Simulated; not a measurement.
# CH6BNSe: geometry optimisation

The task: find the minimum of CH6BNSe nearest to the start.

Program: an electronic-structure code. Level of theory: RKS wB97X-V/def2-SVP. These are calculated values, not measurements.

**1. The system as given**

SMILES `CB(N)[SeH]`, 10 atoms, charge 0, spin multiplicity 1.

Atoms are counted from 1 here; the program's logs count them from 0.

Bond lengths: C1–B2 1.582 Å, C1–H5 1.111 Å, C1–H6 1.111 Å, C1–H7 1.112 Å, B2–N3 1.407 Å, B2–Se4 1.987 Å, N3–H8 1.020 Å, N3–H9 1.020 Å, Se4–H10 1.483 Å. Angles: B2–C1–H5 111.2°, B2–C1–H6 113.0°, B2–C1–H7 110.6°, H5–C1–H6 107.8°, H5–C1–H7 106.3°, H6–C1–H7 107.7°, C1–B2–N3 122.0°, C1–B2–Se4 121.1°, N3–B2–Se4 116.9°, B2–N3–H8 124.8°, B2–N3–H9 121.7°, H8–N3–H9 113.5°, B2–Se4–H10 94.5°.

As a file:

```
atom    x (Å)    y (Å)    z (Å)
  C1  -0.8223   0.7474  -0.4064
  B2   0.2963  -0.2464   0.1072
  N3   0.3450  -0.6898   1.4415
 Se4   1.6941  -0.9426  -1.1214
  H5  -0.3736   1.6599  -0.8538
  H6  -1.5181   1.0698   0.3976
  H7  -1.4296   0.2729  -1.2077
  H8   1.0418  -1.3337   1.8154
  H9  -0.3348  -0.3784   2.1356
 H10   1.1843  -0.2100  -2.3052
```

**2. Relaxation**

Input file input.yaml:

```yaml
crystal:
  periodic: [false, false, false]
  atoms:
    - { symbol: C, position_ang: [-0.822276, 0.747367, -0.406409] }
    - { symbol: B, position_ang: [0.296342, -0.246402, 0.107243] }
    - { symbol: "N", position_ang: [0.344991, -0.689837, 1.441484] }
    - { symbol: Se, position_ang: [1.694064, -0.942582, -1.121407] }
    - { symbol: H, position_ang: [-0.373603, 1.659899, -0.853763] }
    - { symbol: H, position_ang: [-1.518057, 1.069794, 0.397589] }
    - { symbol: H, position_ang: [-1.429629, 0.27286, -1.207653] }
    - { symbol: H, position_ang: [1.041842, -1.333719, 1.815405] }
    - { symbol: H, position_ang: [-0.334761, -0.378353, 2.135554] }
    - { symbol: H, position_ang: [1.184287, -0.210026, -2.305242] }
basis:
  gaussian: { orbitals: def2-SVP }
hamiltonian:
  xc: { name: wB97X-V }
output:
  forces: true
relax:
  f_tol: 0.003
  max_steps: 120
```

On the command line:

```console
dft run input.yaml --threads 1 --pin off --max-ram 2560MiB --backend cpu --events-out ev --progress --plain --runs-dir out
```

Standard output:

```text
Warning: RAYON_NUM_THREADS=1 ignored (pool sized by the plan → 1); use --threads N
The last accepted step is kept in <dir> (removed where the run ends without a failure and the disk answers)
Engine: dft, aarch64-unknown-linux-gnu
Functional definition: wB97X-V
  parameter omega = 0.3/bohr
  parameter cx = 0.167
  parameter cx1 = 0.603
  parameter cx2 = 1.194
  parameter css0 = 0.556
  parameter css1 = -0.257
  parameter cos0 = 1.219
  parameter cos1 = -1.850
  parameter b = 6.0
  parameter c = 0.01
  exchange = spin_sum(e_x_unif_sr(omega)*poly(b97_u_x, 1 - cx, cx1, cx2)) + cx*exact_x_sr(omega) + exact_x_lr(omega)
  correlation = spin_sum(e_c_pw_same_spin*poly(b97_u_same, css0, css1))
      + integral(e_c_pw_opposite_spin*poly(b97_u_opposite, cos0, cos1)) + vv10(b, c)
1153 factors; integrals over basis functions are off by at most 3.2e-4 eV
329 factors; integrals over basis functions are off by at most 4.8e-7 eV
mean field evaluation 1: about -68631.4128 eV, gradient 4.4e1 eV
mean field evaluation 2: about -68632.9818 eV, gradient 3.7e1 eV
mean field evaluation 4: about -68635.7231 eV, gradient 1.5e0 eV
mean field evaluation 8: about -68635.7514 eV, gradient 9.4e-2 eV
mean field evaluation 16: about -68635.7515 eV, gradient 5.2e-5 eV
mean field -68635.75146455 eV, -2522.3173433389 hartree, gradient 5.2e-5 eV, S^2 0.000000; 0 other end points of the search recorded, 0 dependent functions left out
the calculation of the forces begins
reference -68635.75146293 eV, -2522.3173432796 hartree; 29, 29 occupied and 75, 75 virtual orbitals, 1153 factors
relax step   1: F+E_penalty+E_count = -68635.75146455 eV  Δ(F+E_penalty+E_count) = +0.000e0 eV  max|allowed force component| = 3.010e-1 eV/Å  Δτ_max = 0.0000 Å  (28 SCF iters, accepted)
these checks for a lower state are left out or cut short: starts, cluster_reference, orbital_swaps, neighbouring_geometries, increment
1153 factors; integrals over basis functions are off by at most 3.2e-4 eV
329 factors; integrals over basis functions are off by at most 4.8e-7 eV
mean field -68635.76168365 eV, -2522.3177188839 hartree, gradient 1.0e-5 eV, S^2 0.000000; 0 other end points of the search recorded, 0 dependent functions left out
the calculation of the forces begins
reference -68635.76168204 eV, -2522.3177188248 hartree; 29, 29 occupied and 75, 75 virtual orbitals, 1153 factors
relax step   2: F+E_penalty+E_count = -68635.76168365 eV  Δ(F+E_penalty+E_count) = -1.022e-2 eV  max|allowed force component| = 1.015e-1 eV/Å  Δτ_max = 0.0155 Å  (32 SCF iters, accepted)
these checks for a lower state are left out or cut short: starts, cluster_reference, orbital_swaps, neighbouring_geometries, increment
1153 factors; integrals over basis functions are off by at most 3.2e-4 eV
329 factors; integrals over basis functions are off by at most 4.8e-7 eV
mean field -68635.76230386 eV, -2522.3177416763 hartree, gradient 9.9e-6 eV, S^2 0.000000; 0 other end points of the search recorded, 0 dependent functions left out
the calculation of the forces begins
reference -68635.76230225 eV, -2522.3177416172 hartree; 29, 29 occupied and 75, 75 virtual orbitals, 1153 factors
relax step   3: F+E_penalty+E_count = -68635.76230386 eV  Δ(F+E_penalty+E_count) = -6.202e-4 eV  max|allowed force component| = 4.139e-2 eV/Å  Δτ_max = 0.0134 Å  (32 SCF iters, accepted)
these checks for a lower state are left out or cut short: starts, cluster_reference, orbital_swaps, neighbouring_geometries, increment
1153 factors; integrals over basis functions are off by at most 3.2e-4 eV
329 factors; integrals over basis functions are off by at most 4.8e-7 eV
mean field evaluation 32: about -68635.7397 eV, gradient 4.6e-1 eV
mean field -68635.76237681 eV, -2522.3177443569 hartree, gradient 1.3e-5 eV, S^2 0.000000; 0 other end points of the search recorded, 0 dependent functions left out
the calculation of the forces begins
reference -68635.76237520 eV, -2522.3177442978 hartree; 29, 29 occupied and 75, 75 virtual orbitals, 1153 factors
relax step   4: F+E_penalty+E_count = -68635.76237681 eV  Δ(F+E_penalty+E_count) = -7.294e-5 eV  max|allowed force component| = 8.061e-2 eV/Å  Δτ_max = 0.0087 Å  (27 SCF iters, accepted)
these checks for a lower state are left out or cut short: starts, cluster_reference, orbital_swaps, neighbouring_geometries, increment
1153 factors; integrals over basis functions are off by at most 3.2e-4 eV
329 factors; integrals over basis functions are off by at most 4.8e-7 eV
mean field -68635.76252045 eV, -2522.3177496357 hartree, gradient 2.2e-5 eV, S^2 0.000000; 0 other end points of the search recorded, 0 dependent functions left out
the calculation of the forces begins
reference -68635.76251884 eV, -2522.3177495766 hartree; 29, 29 occupied and 75, 75 virtual orbitals, 1153 factors
relax step   5: F+E_penalty+E_count = -68635.76252045 eV  Δ(F+E_penalty+E_count) = -1.436e-4 eV  max|allowed force component| = 3.052e-3 eV/Å  Δτ_max = 0.0056 Å  (24 SCF iters, accepted)
these checks for a lower state are left out or cut short: starts, cluster_reference, orbital_swaps, neighbouring_geometries, increment
1153 factors; integrals over basis functions are off by at most 3.2e-4 eV
329 factors; integrals over basis functions are off by at most 4.8e-7 eV
mean field -68635.76252605 eV, -2522.3177498414 hartree, gradient 8.3e-5 eV, S^2 0.000000; 0 other end points of the search recorded, 0 dependent functions left out
the calculation of the forces begins
reference -68635.76252444 eV, -2522.3177497823 hartree; 29, 29 occupied and 75, 75 virtual orbitals, 1153 factors
relax step   6: F+E_penalty+E_count = -68635.76252605 eV  Δ(F+E_penalty+E_count) = -5.598e-6 eV  max|allowed force component| = 1.588e-3 eV/Å  Δτ_max = 0.0036 Å  (22 SCF iters, accepted)
these checks for a lower state are left out or cut short: starts, cluster_reference, orbital_swaps, neighbouring_geometries, increment
1153 factors; integrals over basis functions are off by at most 3.2e-4 eV
329 factors; integrals over basis functions are off by at most 4.8e-7 eV
mean field -68635.76252843 eV, -2522.3177499289 hartree, gradient 7.9e-5 eV, S^2 0.000000; 0 other end points of the search recorded, 0 dependent functions left out
the calculation of the forces begins
reference -68635.76252682 eV, -2522.3177498698 hartree; 29, 29 occupied and 75, 75 virtual orbitals, 1153 factors
relax step   7: F+E_penalty+E_count = -68635.76252843 eV  Δ(F+E_penalty+E_count) = -2.381e-6 eV  max|allowed force component| = 2.292e-3 eV/Å  Δτ_max = 0.0037 Å  (22 SCF iters, accepted)
1153 factors; integrals over basis functions are off by at most 3.2e-4 eV
329 factors; integrals over basis functions are off by at most 4.8e-7 eV
mean field evaluation 64: about -68635.7625 eV, gradient 3.1e-3 eV
mean field -68635.76252843 eV, -2522.3177499289 hartree, gradient 7.9e-5 eV, S^2 0.000000; 1 other end points of the search recorded, 0 dependent functions left out
the calculation of the forces begins
reference -68635.76252682 eV, -2522.3177498698 hartree; 29, 29 occupied and 75, 75 virtual orbitals, 1153 factors
Total energy: -68635.76252682 eV, -2522.3177498698 hartree
Atom 0 at    -0.826396     0.746662    -0.405823 Å, force    -0.000064    -0.000268    -0.000674 eV/Å
Atom 1 at     0.291270    -0.250729     0.106154 Å, force     0.001649    -0.002292     0.001369 eV/Å
Atom 2 at     0.347381    -0.682991     1.439138 Å, force     0.001109    -0.000504    -0.000789 eV/Å
Atom 3 at     1.675851    -0.943348    -1.121574 Å, force    -0.000054     0.000778    -0.000017 eV/Å
Atom 4 at    -0.370326     1.660935    -0.823059 Å, force    -0.000612     0.000852     0.000057 eV/Å
Atom 5 at    -1.526809     1.048672     0.391231 Å, force     0.000179     0.000330    -0.000141 eV/Å
Atom 6 at    -1.413936     0.287029    -1.219229 Å, force    -0.000037     0.000691     0.000091 eV/Å
Atom 7 at     1.044129    -1.319571     1.807286 Å, force    -0.000230     0.000880    -0.000748 eV/Å
Atom 8 at    -0.326443    -0.372909     2.129378 Å, force    -0.001541     0.000189     0.000826 eV/Å
Atom 9 at     1.188479    -0.224749    -2.300702 Å, force    -0.000398    -0.000655     0.000025 eV/Å
Dipole moment:    -0.252208     0.083084     0.371611 e Å
```

Wall time 93 s (1 thread of Arm Neoverse V2, shared host); peak memory 0.33 GiB.

The steps of the relaxation:

```
step  energy from step 1 (eV)  largest force component (eV/Å)
   1                   0.0000                          0.3010
   2                  -0.0102                          0.1015
   3                  -0.0108                          0.0414
   4                  -0.0109                          0.0806
   5                  -0.0111                          0.0031
   6                  -0.0111                          0.0016
   7                  -0.0111                          0.0023
```

Distances of close pairs at the start and the end, largest changes first:

```
   bond  before (Å)  after (Å)  change (Å)
Se4–H10       1.483      1.464      -0.018
 B2–Se4       1.987      1.976      -0.011
  C1–H7       1.112      1.104      -0.008
  C1–H6       1.111      1.103      -0.008
  C1–H5       1.111      1.104      -0.007
  N3–H9       1.020      1.013      -0.007
  N3–H8       1.020      1.013      -0.007
  B2–N3       1.407      1.402      -0.004
```

**3. Summary of results**

| quantity | value |
| --- | --- |
| energy gained | 0.0111 eV |
| root mean square move | 0.018 Å |
| dipole moment | 2.19 D |

What this shows: Bond lengths: C1–B2 1.583 Å, C1–H5 1.104 Å, C1–H6 1.103 Å, C1–H7 1.104 Å, B2–N3 1.402 Å, B2–Se4 1.976 Å, N3–H8 1.013 Å, N3–H9 1.013 Å, Se4–H10 1.464 Å. Angles: B2–C1–H5 110.6°, B2–C1–H6 112.8°, B2–C1–H7 110.6°, H5–C1–H6 108.0°, H5–C1–H7 106.6°, H6–C1–H7 108.0°, C1–B2–N3 122.0°, C1–B2–Se4 121.0°, N3–B2–Se4 117.0°, B2–N3–H8 124.5°, B2–N3–H9 121.8°, H8–N3–H9 113.7°, B2–Se4–H10 95.5°. No frequencies were computed here.
